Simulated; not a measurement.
# B2Au: from a guess to a relaxed structure

The task: take a trial cell of B2Au to zero force and stress.

Program: an electronic-structure code. Level of theory: DFT PBE, scalar-relativistic, plane waves, PAW. These are calculated values, not measurements.

2 further runs of the same task are left out: 1 that didn't finish, 1 set aside as unsound or not needed.

**1. The structure to begin with**

Symmetry: P4/mmm, No. 123, tetragonal system. The conventional cell has a = 4.069 Å, b = 4.069 Å, c = 4.516 Å, α = 90.00°, β = 90.00°, γ = 90.00°. Around B (site symmetry m2m) lie 1 B at 1.41 Å. Au (site symmetry mmm) is surrounded by 4 B at 2.37 Å.

Coordinates:

```
CELL_PARAMETERS angstrom
4.06890 0.00000 0.00000
0.00000 4.06890 0.00000
0.00000 0.00000 4.51586
ATOMIC_POSITIONS crystal
B 0.32652 0.00000 0.50000
B 0.67348 0.00000 0.50000
B 0.00000 0.32652 0.50000
B 0.00000 0.67348 0.50000
Au 0.50000 0.00000 0.00000
Au 0.00000 0.50000 0.00000
```

The cell is invented: random cell by space group and Wyckoff sites (P4/mmm, No. 123). Its size is a rough estimate.

**2. A first look at the guess**

Contents of input.yaml:

```yaml
crystal:
  lattice:
    - [4.06889672, 0.0, 0.0]
    - [0.0, 4.06889672, 0.0]
    - [0.0, 0.0, 4.51586409]
  atoms:
    - { symbol: B, position: [0.32652395, 0.0, 0.5] }
    - { symbol: B, position: [0.67347605, 0.0, 0.5] }
    - { symbol: B, position: [0.0, 0.32652395, 0.5] }
    - { symbol: B, position: [0.0, 0.67347605, 0.5] }
    - { symbol: Au, position: [0.5, 0.0, 0.0] }
    - { symbol: Au, position: [0.0, 0.5, 0.0] }
basis:
  ecutwfc: 420
kpoints:
  mp_grid: { grid: [4, 4, 4] }
hamiltonian:
  xc: pbe
scf:
  occupations: { method: gaussian, width: 0.1 }
  lower_state_search: "off"
output:
  forces: true
  stress: true
  eigenvalues: true
```

On the command line:

```
$ dft run input.yaml --threads 1 --pin off --max-ram 2560MiB --backend cpu --events-out ev --progress --plain --runs-dir out
```

Standard output, shortened:

```text
[...]
SCF converged after 6 iterations
Free energy (F): -26916.758751 eV
[...]
E sigma→0 (E₀):  -26916.749228 eV
Entropy (-TS):   -0.019045 eV (-3.174 meV/atom)
Fermi energy:    12.054215 eV
[...]
--- Forces (eV/Å), atoms counted from 1 ---
  atom   1  B     -7.80870495     0.00000000     0.00000000
  atom   2  B      7.80870495     0.00000000     0.00000000
  atom   3  B      0.00000000    -7.80870495     0.00000000
  atom   4  B      0.00000000     7.80870495     0.00000000
  atom   5  Au    -0.00000000    -0.00000000     0.00000000
  atom   6  Au     0.00000000     0.00000000     0.00000000
[...]
--- Stress (GPa, compression-positive) ---
       16.585217       0.000000       0.000000
        0.000000      16.585217       0.000000
        0.000000       0.000000      -5.695647
  P = ⅓ Tr σ = 9.1583 GPa (91.583 kbar)
--- Band table (eV; the first three rows and the last of 18) ---
[...]
```

It took 1.9 s on 1 thread of Intel Xeon at 2.80GHz (Skylake/Cascade Lake), shared host; peak memory 0.4 GiB.

From the probe: pressure 9.2 GPa, largest force 7.81 eV/Å, gap on this mesh none (metal). A guess like this is first relaxed loosely on the coarse mesh.

(Part 1 of 3 ends here.)
